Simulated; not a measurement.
# Al2Cu3: properties of a relaxed candidate

Aim: for this structure of Al2Cu3, compute bands, density of states and charges, tighten the relaxation and test it by its phonons.

Computed with an electronic-structure code (DFT PBE, scalar-relativistic, plane waves, PAW, unless a step's input says otherwise).

## Step 1: Starting point

Symmetry: C2/c, No. 15, monoclinic system. Conventional cell: a = 9.058 Å, b = 4.530 Å, c = 6.799 Å, α = 90.00°, β = 110.40°, γ = 90.00°. Al (site symmetry 1) is surrounded by 9 Cu at 2.57 to 2.68 Å and 3 Al at 2.64 to 2.74 Å. Cu (site symmetry 1) has 6 Al at 2.60 to 2.68 Å and 6 Cu at 2.60 to 2.70 Å in its first shell of neighbours. Around Cu (site symmetry 2) lie 6 Al at 2.57 to 2.67 Å and 6 Cu at 2.65 to 2.70 Å.

Coordinates:

```
Al Cu
1.0
     4.52894   -2.26482    0.00000
     4.52894    2.26482    0.00000
    -2.36955    0.00000    6.37240
Al Cu
4 6
Direct
  0.07849 0.72069 0.04548
  0.72069 0.07849 0.54548
  0.27931 0.92151 0.45452
  0.92151 0.27931 0.95452
  0.12770 0.47095 0.34935
  0.47095 0.12770 0.84935
  0.52906 0.87230 0.15065
  0.87230 0.52906 0.65065
  0.67215 0.32785 0.25000
  0.32785 0.67215 0.75000
```

The cell was relaxed beforehand at this level, from a generated guess; it is a trial structure. At a tolerance of 0.05 Å it has space group C2/c (No. 15); it has 13.07 Å³/atom, an uncorrected energy of -0.20 eV/atom over the elements.

## Step 2: Bands, states and charges

File input.yaml:

```yaml
crystal:
  lattice:
    - [4.5289412, -2.264824, 0.0]
    - [4.5289412, 2.264824, 0.0]
    - [-2.3695492, 0.0, 6.3723972]
  atoms:
    - { symbol: Al, position: [0.078488, 0.720691, 0.045483] }
    - { symbol: Al, position: [0.720691, 0.078488, 0.545483] }
    - { symbol: Al, position: [0.279309, 0.921512, 0.454517] }
    - { symbol: Al, position: [0.921512, 0.279309, 0.954517] }
    - { symbol: Cu, position: [0.127697, 0.470945, 0.349351] }
    - { symbol: Cu, position: [0.470945, 0.127697, 0.849351] }
    - { symbol: Cu, position: [0.529055, 0.872303, 0.150649] }
    - { symbol: Cu, position: [0.872303, 0.529055, 0.650649] }
    - { symbol: Cu, position: [0.672154, 0.327846, 0.25] }
    - { symbol: Cu, position: [0.327846, 0.672154, 0.75] }
basis:
  ecutwfc: 420
kpoints:
  mp_grid: { grid: [10, 10, 6] }
  band_path:
    path:
      - [[0.0, 0.0, 0.0], [-0.32116404, 0.32116404, 0.0]]
      - [[-0.67883596, -0.32116404, 0.0], [-0.5, -0.5, 0.0], [0.0, 0.0, 0.0], [-0.5, -0.5, 0.5], [-0.7118807, -0.2881193, 0.5]]
      - [[-0.2881193, 0.2881193, 0.5], [0.0, 0.0, 0.5], [0.0, 0.0, 0.0]]
      - [[-0.5, 0.0, 0.5], [0.0, 0.0, 0.0], [-0.5, 0.0, 0.0]]
    npoints: 14
hamiltonian:
  xc: pbe
scf:
  occupations: { method: gaussian, width: 0.1 }
  n_extra_bands: 25
output:
  forces: true
  stress: true
  eigenvalues: true
  populations: true
  dos: { projected: true, de: 0.02, nscf_kmesh: { grid: [12, 12, 8] } }
  bader: true
  write_density: true
  write_potential: true
  elf: true
  volumetric_format: npy
```

The run is started by

```sh
$ dft run input.yaml --threads 4 --pin off --max-ram 8192MiB --backend cpu --events-out ev --progress --plain --runs-dir out
```

The program printed:

```text
Warning: RAYON_NUM_THREADS=4 ignored (pool sized by the plan → 4); use --threads N
scf.n_extra_bands = 25 over 63 filled bands (N_el = 126.0): the run solves 88 bands
Engine: dft, x86_64-unknown-linux-gnu
Pseudopotentials: kind: paw
Pseudopotential: Al, paw, valence charge 3, recommended cutoff 420 eV (normal), Al.paw
Pseudopotential: Cu, paw, valence charge 19, recommended cutoff 420 eV (normal), Cu.paw
Functional definition: PBE
  parameter kappa = 0.804
  parameter beta = 0.06672455060314922
  exchange = pbe_x(kappa = kappa, mu = beta*pi^2/3)
  correlation = pbe_c(beta = beta)
Crystal: 10 atoms, lattice volume = 130.727 Å³
Basis set: ecut = 420 eV, 2575 PW (Γ), exchange–correlation on 72×72×96 points (8 copies of the dense FFT grid, shifted against one another)
Bands: 88, of which v1, the nominal top of the filled ones, is band 63 counted from 1 (62 counted from 0)
Symmetry: 4 space group operations
Space group: C2/c (ITA 15), of the structure as read, at distance tolerance 5.1e-5 Å
k-points: 172 of 600
Non-local potential: Al, projectors of the file, l = 0: 2, l = 1: 2, l = 2: 1
Non-local potential: Cu, projectors of the file, l = 0: 3, l = 1: 2, l = 2: 3, l = 3: 1
PAW form: soft (Blöchl's): semilocal exchange-correlation on the pseudo side does not see the compensation charge
PAW one-centre angular grid: Al, 110 points (default); XC on 64 Gauss nodes
PAW one-centre angular grid: Cu, 590 points (default); XC on 64 Gauss nodes
Initial density: superposition of atomic densities (neutral atoms: chi_scale 0, normalization atom), corrected by the library's trained network
Initial wavefunctions: pseudopotential atomic-orbital guess
Functional: x = pbe(κ = 0.804, μ = 0.2195149727645171), c = pbe(β = 0.06672455060314922)
SCF iter   1: F=—  HF=-41903.062449 eV  |F-HF|=—  |Δ(HF+E_count)|=         —  Δρ=2.54e-3  dr2=5.26e-3  ethr=1.77e-3  ⟨swp⟩=5.0  Hψ=57831  notcnv=0  defer=1416
preconditioner: auto → Kerker (q_TF=auto, 2.712 Å⁻¹)  [metal: Δε(μ)=0.004 eV  Ē_g=10.838 eV  σ=0.100 eV  W_gap=0.02  n_scr=36 (ndim 8)  ℏωp=28.7 eV  f_vac=0.000  D(μ)=2.01/eV (n_scr^D=10)]
SCF iter   2: F=—  HF=-41903.062237 eV  |F-HF|=—  |Δ(HF+E_count)|=   2.12e-4  Δρ=1.13e-3  dr2=1.14e-3  ethr=4.18e-6  ⟨swp⟩=2.6  Hψ=24177  notcnv=0  defer=1632
SCF iter   3: F=—  HF=-41903.062234 eV  |F-HF|=—  |Δ(HF+E_count)|=   2.46e-6  Δρ=6.28e-4  dr2=4.65e-4  ethr=9.04e-7  ⟨swp⟩=2.2  Hψ=18047  notcnv=0  defer=1632
SCF iter   4: F=—  HF=-41903.062188 eV  |F-HF|=—  |Δ(HF+E_count)|=   4.64e-5  Δρ=1.21e-4  dr2=3.06e-5  ethr=3.69e-7  ⟨swp⟩=2.1  Hψ=18563  notcnv=0  defer=1632
SCF iter   5: F=—  HF=-41903.062181 eV  |F-HF|=—  |Δ(HF+E_count)|=   6.71e-6  Δρ=1.28e-4  dr2=1.35e-5  ethr=2.43e-8  ⟨swp⟩=2.0  Hψ=18688  notcnv=0  defer=1632
SCF iter   6: F=—  HF=-41903.062178 eV  |F-HF|=—  |Δ(HF+E_count)|=   2.44e-6  Δρ=3.88e-5  dr2=1.39e-6  ethr=1.07e-8  ⟨swp⟩=2.0  Hψ=21825  notcnv=0  defer=1632
SCF iter   7: F=—  HF=-41903.062178 eV  |F-HF|=—  |Δ(HF+E_count)|=   2.68e-7  Δρ=9.31e-6  dr2=1.20e-7  ethr=1.10e-9  ⟨swp⟩=2.0  Hψ=17753  notcnv=0  defer=1632
SCF iter   8: F=-41903.062178 eV  HF=-41903.062178 eV  |F-HF|=2.24e-8  |Δ(HF+E_count)|=   7.99e-9  Δρ=3.58e-6  dr2=1.68e-8  ethr=7.94e-11  ⟨swp⟩=13.3  Hψ=103791  notcnv=0
SCF 1 converged in 8 iterations: F = -41903.062178 eV  dr2 = 1.68e-8
NSCF: frozen V_eff on 130 k-points
NSCF: frozen V_eff on 320 k-points
SCF converged after 8 iterations
Free energy (F): -41903.062178 eV
Harris-Foulkes:  -41903.062178 eV  (|F-HF|=2.24e-8)
Internal energy: -41903.052118 eV  (E = F + TS)
E sigma→0 (E₀):  -41903.057148 eV
Entropy (-TS):   -0.010060 eV (-1.006 meV/atom)
Fermi energy:    13.428088 eV
--- Per-component energies (eV) ---
  E_band       = -2508.756786
  E_kinetic    = 1893.834662
  E_local      = -30804.736157  (includes V_loc(G=0)·N_el)
  E_nonlocal   = 2369.695712
  E_hartree    = 13779.596660
  E_xc         = -699.800564
  E_vxc        = -814.008785  (∫ρ·V_xc dr)
  E_paw        = -11839.606691  (= ΣΔE_a)
  E_vpaw       = -2712.759372  (= ΣTr[D̂ρ^β])
  E_aug_tail   = 0.001605  (compensation charges beyond the density's cutoff)
  E_ewald      = -16602.037346
  E_smearing   = -0.010060  (= −TS)
  E_closure    = 0.000000  (closes the sum)
  Σ components = -41903.062178   (vs F -41903.062178, Δ=0.00e0)
--- Forces (eV/Å), atoms counted from 1 ---
  atom   1  Al    -0.00271378     0.00328015    -0.00228135
  atom   2  Al    -0.00271378    -0.00328015    -0.00228135
  atom   3  Al     0.00271378     0.00328015     0.00228135
  atom   4  Al     0.00271378    -0.00328015     0.00228135
  atom   5  Cu     0.00395809     0.00033287     0.00144437
  atom   6  Cu     0.00395809    -0.00033287     0.00144437
  atom   7  Cu    -0.00395809     0.00033287    -0.00144437
  atom   8  Cu    -0.00395809    -0.00033287    -0.00144437
  atom   9  Cu     0.00000000     0.00272380    -0.00000000
  atom  10  Cu    -0.00000000    -0.00272380     0.00000000
  max |Σ_I F_I| component: 4.34e-19 eV/Å
--- Stress (GPa, compression-positive) ---
        0.006368       0.000000       0.012347
        0.000000      -0.041946      -0.000000
        0.012347      -0.000000      -0.017736
  P = ⅓ Tr σ = -0.0178 GPa (-0.178 kbar)
--- Band table (eV; the first three rows and the last of 172) ---
  k-point 0: bands = ["-99.8745", "-99.8744", "-99.8158", "-99.8142", "-99.8129", "-99.8112", "-57.2777", "-57.2775", "-57.2700", "-57.2684", "-57.2315", "-57.2284", "-57.2180", "-57.2125", "-57.1901", "-57.1813", "-57.1772", "-57.1764", "-57.1686", "-57.1556", "-57.1465", "-57.1370", "-57.1364", "-57.1251", "2.5825", "5.8766", "6.2313", "7.9808", "8.3289", "8.7468", "8.8597", "8.8806", "9.0042", "9.0308", "9.1627", "9.2472", "9.2753", "9.3467", "9.5240", "9.5262", "9.6647", "9.7467", "9.7521", "9.7866", "9.9456", "9.9875", "10.1622", "10.1694", "10.2805", "10.2878", "10.3012", "10.3507", "10.4616", "10.5773", "10.5851", "10.7080", "10.7782", "10.9155", "11.7603", "12.4958", "12.8265", "12.8302", "13.1397", "13.3622", "13.7758", "15.1759", "15.3962", "15.4121", "15.4255", "17.5887", "17.7037", "17.8292", "17.9551", "18.6764", "19.0398", "19.2305", "19.3752", "19.8207", "20.1164", "22.8950", "23.3179", "23.4628", "24.2356", "25.9896", "26.4487", "26.6387", "26.6892", "27.6033"]
  k-point 1: bands = ["-99.8745", "-99.8744", "-99.8158", "-99.8144", "-99.8127", "-99.8113", "-57.2777", "-57.2776", "-57.2699", "-57.2685", "-57.2313", "-57.2287", "-57.2176", "-57.2128", "-57.1900", "-57.1834", "-57.1766", "-57.1737", "-57.1689", "-57.1566", "-57.1462", "-57.1395", "-57.1337", "-57.1255", "2.6862", "5.0527", "7.0813", "8.0279", "8.3198", "8.6666", "8.7975", "8.9094", "8.9640", "9.0372", "9.1240", "9.2638", "9.3169", "9.3847", "9.5160", "9.5223", "9.6671", "9.6671", "9.7500", "9.8695", "9.9998", "10.0141", "10.0741", "10.1585", "10.1916", "10.2771", "10.3109", "10.4191", "10.4683", "10.4949", "10.7176", "10.7177", "10.9078", "11.0697", "11.6553", "12.3709", "12.5012", "13.0024", "13.4368", "13.6194", "13.9091", "14.9154", "15.0408", "15.3527", "16.0285", "16.5392", "16.8556", "17.0045", "17.9663", "18.0243", "19.4983", "19.8729", "20.0045", "21.1428", "21.4738", "21.5008", "22.5073", "24.9051", "25.6356", "26.0689", "26.3348", "26.6087", "26.7002", "27.3182"]
  k-point 2: bands = ["-99.8745", "-99.8744", "-99.8156", "-99.8148", "-99.8123", "-99.8115", "-57.2777", "-57.2776", "-57.2696", "-57.2688", "-57.2308", "-57.2293", "-57.2166", "-57.2138", "-57.1894", "-57.1862", "-57.1750", "-57.1715", "-57.1678", "-57.1594", "-57.1453", "-57.1419", "-57.1309", "-57.1266", "2.9952", "4.1975", "7.8323", "8.2374", "8.2457", "8.6130", "8.7714", "8.8168", "8.9358", "9.0218", "9.1628", "9.2597", "9.3111", "9.3516", "9.4750", "9.4955", "9.5938", "9.6222", "9.8222", "9.9482", "10.0466", "10.0867", "10.1081", "10.1981", "10.2127", "10.2356", "10.3318", "10.3873", "10.4085", "10.4995", "10.6858", "10.7005", "11.2756", "11.4690", "11.5767", "12.0921", "12.1839", "13.5217", "13.7203", "13.9115", "14.2245", "14.2722", "14.7343", "14.9175", "15.6911", "15.9673", "16.6161", "16.6232", "17.2236", "17.3494", "19.5557", "19.9137", "21.3406", "21.5014", "22.9471", "22.9729", "23.7307", "25.1458", "25.2555", "26.1059", "26.2005", "26.7749", "26.7878", "26.8700"]
  k-point 171: bands = ["-99.8744", "-99.8744", "-99.8153", "-99.8153", "-99.8118", "-99.8118", "-57.2768", "-57.2768", "-57.2682", "-57.2682", "-57.2297", "-57.2297", "-57.2158", "-57.2158", "-57.1836", "-57.1836", "-57.1736", "-57.1736", "-57.1621", "-57.1621", "-57.1502", "-57.1502", "-57.1290", "-57.1290", "4.5568", "4.5568", "6.2858", "6.2858", "8.1746", "8.1746", "8.8111", "8.8111", "8.9851", "8.9851", "9.1679", "9.1679", "9.2447", "9.2447", "9.3238", "9.3238", "9.6624", "9.6624", "9.9311", "9.9311", "9.9672", "9.9672", "10.1576", "10.1576", "10.1870", "10.1870", "10.2196", "10.2196", "10.4665", "10.4665", "10.6967", "10.6967", "10.9233", "10.9233", "11.9074", "11.9074", "12.0300", "12.0300", "12.8474", "12.8474", "16.3620", "16.3620", "17.6546", "17.6546", "18.0906", "18.0906", "18.2934", "18.2934", "19.4618", "19.4618", "19.6858", "19.6858", "20.6377", "20.6377", "21.4476", "21.4476", "22.2427", "22.2427", "22.4921", "22.4921", "23.0385", "23.0385", "24.0077", "24.0077"]
--- Löwdin populations: 10 sites ---
  site symbol       q [e]
     0     Al      3.6645
     1     Al      3.6645
     2     Al      3.6645
     3     Al      3.6645
     4     Cu     18.4106
     5     Cu     18.4106
     6     Cu     18.4106
     7     Cu     18.4106
     8     Cu     18.4136
     9     Cu     18.4136
  spilling = 0.006922 (of n_electrons = 126.000000)
--- Bader charges: 10 sites ---
  site symbol  charge [e]  shift [e]
     0     Al      0.9856     0.0012
     1     Al      0.9856     0.0012
     2     Al      0.9856     0.0012
     3     Al      0.9856     0.0012
     4     Cu     -0.6252     0.0010
     5     Cu     -0.6253     0.0010
     6     Cu     -0.6253     0.0010
     7     Cu     -0.6253     0.0010
     8     Cu     -0.7207     0.0006
     9     Cu     -0.7207     0.0006
  estimated error of the sums over rays = 7.8e-4 e
```

Wall time 2.2 min (4 threads of Intel Xeon Platinum 8259CL at 2.50GHz (Skylake/Cascade Lake), shared host); peak memory 2.4 GiB.

Per atom:

| atom | Löwdin electrons | Bader charge (e) | Bader volume (Å³) |
| --- | --- | --- | --- |
| Al1 | 3.66 | +0.99 | 10.2 |
| Al2 | 3.66 | +0.99 | 10.2 |
| Al3 | 3.66 | +0.99 | 10.2 |
| Al4 | 3.66 | +0.99 | 10.2 |
| Cu5 | 18.41 | -0.63 | 14.9 |
| Cu6 | 18.41 | -0.63 | 14.9 |
| Cu7 | 18.41 | -0.63 | 14.9 |
| Cu8 | 18.41 | -0.63 | 14.9 |
| Cu9 | 18.41 | -0.72 | 15.2 |
| Cu10 | 18.41 | -0.72 | 15.2 |

The Löwdin counts miss 0.87 of the 126 electrons, which the atomic orbitals do not span, so they are no charges.

From bands.tsv, the levels nearest the Fermi level at the path's corners, in eV from the Fermi level:

```tsv
point	band 60	band 61	band 62	band 63	band 64	band 65	band 66	band 67
Γ	-0.93	-0.60	-0.60	-0.29	-0.07	0.35	1.75	1.97
C	-2.27	-2.01	-1.12	-0.72	1.03	1.51	1.90	1.96
C2	-2.27	-2.01	-1.12	-0.72	1.03	1.51	1.90	1.96
Y2	-1.83	-1.12	-0.80	1.00	1.09	1.10	1.52	2.57
Γ	-0.93	-0.60	-0.60	-0.29	-0.07	0.35	1.75	1.97
M2	-1.52	-1.40	-1.40	-0.58	-0.58	2.93	2.93	4.23
D	-2.63	-1.16	-1.16	0.17	0.17	1.68	1.68	3.06
D2	-2.63	-1.16	-1.16	0.17	0.17	1.68	1.68	3.06
A	-1.42	-0.90	-0.90	0.57	0.57	1.10	1.10	1.35
Γ	-0.93	-0.60	-0.60	-0.29	-0.07	0.35	1.75	1.97
L2	-2.13	-1.88	-1.85	0.47	0.48	0.99	1.22	2.19
Γ	-0.93	-0.60	-0.60	-0.29	-0.07	0.35	1.75	1.97
V2	-2.25	-2.06	-1.78	-1.37	-1.23	3.01	3.07	3.74
```

Counts of states by energy window (eV from the Fermi level), total and by projection:

| from | to | total | Al 3s | Al 3p | Cu 4s | Cu 3d |
| --- | --- | --- | --- | --- | --- | --- |
| -8 | -7 | 1.90 | 0.60 | 0.72 | 0.36 | 0.20 |
| -7 | -6 | 2.62 | 0.54 | 1.04 | 0.42 | 0.58 |
| -6 | -5 | 4.34 | 0.46 | 1.28 | 0.55 | 2.02 |
| -5 | -4 | 16.83 | 0.26 | 1.59 | 0.61 | 14.24 |
| -4 | -3 | 27.15 | 0.14 | 1.03 | 0.21 | 25.60 |
| -3 | -2 | 15.11 | 0.28 | 1.12 | 0.28 | 13.29 |
| -2 | -1 | 3.91 | 0.33 | 1.47 | 0.30 | 1.62 |
| -1 | 0 | 3.06 | 0.25 | 1.47 | 0.29 | 0.79 |
| 0 | 1 | 1.99 | 0.23 | 0.92 | 0.26 | 0.33 |
| 1 | 2 | 3.30 | 0.72 | 0.89 | 0.86 | 0.38 |
| 2 | 3 | 3.82 | 0.61 | 1.30 | 0.85 | 0.29 |
| 3 | 4 | 3.72 | 0.55 | 1.29 | 0.80 | 0.18 |
| 4 | 5 | 4.12 | 0.46 | 1.36 | 0.85 | 0.12 |
| 5 | 6 | 3.74 | 0.28 | 1.18 | 0.65 | 0.08 |

Below -8 eV lie 51 or so more states.

The maps below are laid out on this run's own conventional cell (a, b, c = 9.058, 4.530, 6.799 Å).

Density in a lattice plane of the grid's cell (edges 9.06 and 6.80 Å, at 0.172 of the third edge), which holds Al and Cu.

Ten even steps from '0' (0.06 e/Å³) to '9' (60.24 e/Å³):
```
000000000000000000000000
000000000000000000000000
000000000000210000000000
000000000003930000000000
000000000001200000000000
000000000000000000000000
000000000000000000000000
000000000000000000000000
000000000000000000000000
000000164000000000000000
000000262000000000000000
000000000000000000000000
000000000000000026200000
000000000000000046100000
000000000000000000000000
000000000000000000000000
```
Columns run along the first of these edges and rows up along the second, over one cell in 24 and 16 even steps from the bottom left corner. Atoms in the plane (fractional): Al at (0.90, 0.55), Al at (0.10, 0.95), Cu at (0.30, 0.35), Cu at (0.70, 0.15), Cu at (0.50, 0.75).

ELF in the same plane.

Values, 10 rows by 12 columns:
```
0.45 0.05 0.42 0.57 0.58 0.49 0.20 0.18 0.27 0.17 0.19 0.30
0.59 0.53 0.41 0.25 0.37 0.18 0.63 0.21 0.24 0.17 0.17 0.38
0.59 0.38 0.17 0.17 0.24 0.21 0.63 0.18 0.37 0.25 0.41 0.53
0.45 0.30 0.19 0.17 0.27 0.18 0.20 0.49 0.58 0.57 0.42 0.05
0.62 0.41 0.25 0.24 0.16 0.22 0.46 0.31 0.49 0.62 0.10 0.04
0.35 0.31 0.31 0.24 0.54 0.19 0.53 0.32 0.50 0.51 0.51 0.52
0.19 0.17 0.19 0.41 0.34 0.29 0.57 0.56 0.27 0.19 0.30 0.23
0.19 0.23 0.30 0.19 0.27 0.56 0.57 0.29 0.34 0.41 0.19 0.17
0.35 0.52 0.51 0.51 0.50 0.32 0.53 0.19 0.54 0.24 0.31 0.31
0.62 0.04 0.10 0.62 0.49 0.31 0.46 0.22 0.16 0.24 0.25 0.41
```
Columns run along the first of these edges and rows up along the second, over one cell in 12 and 10 even steps from the bottom left corner. Atoms in the plane (fractional): Al at (0.90, 0.55), Al at (0.10, 0.95), Cu at (0.30, 0.35), Cu at (0.70, 0.15), Cu at (0.50, 0.75).

Both are smooth fields of the valence electrons: close to the nuclei they are not physical.

The highest ELF values outside the cores: 0.66 on the Al–Al line, 1.3 Å from Al.

(Part 1 of 3 ends here.)
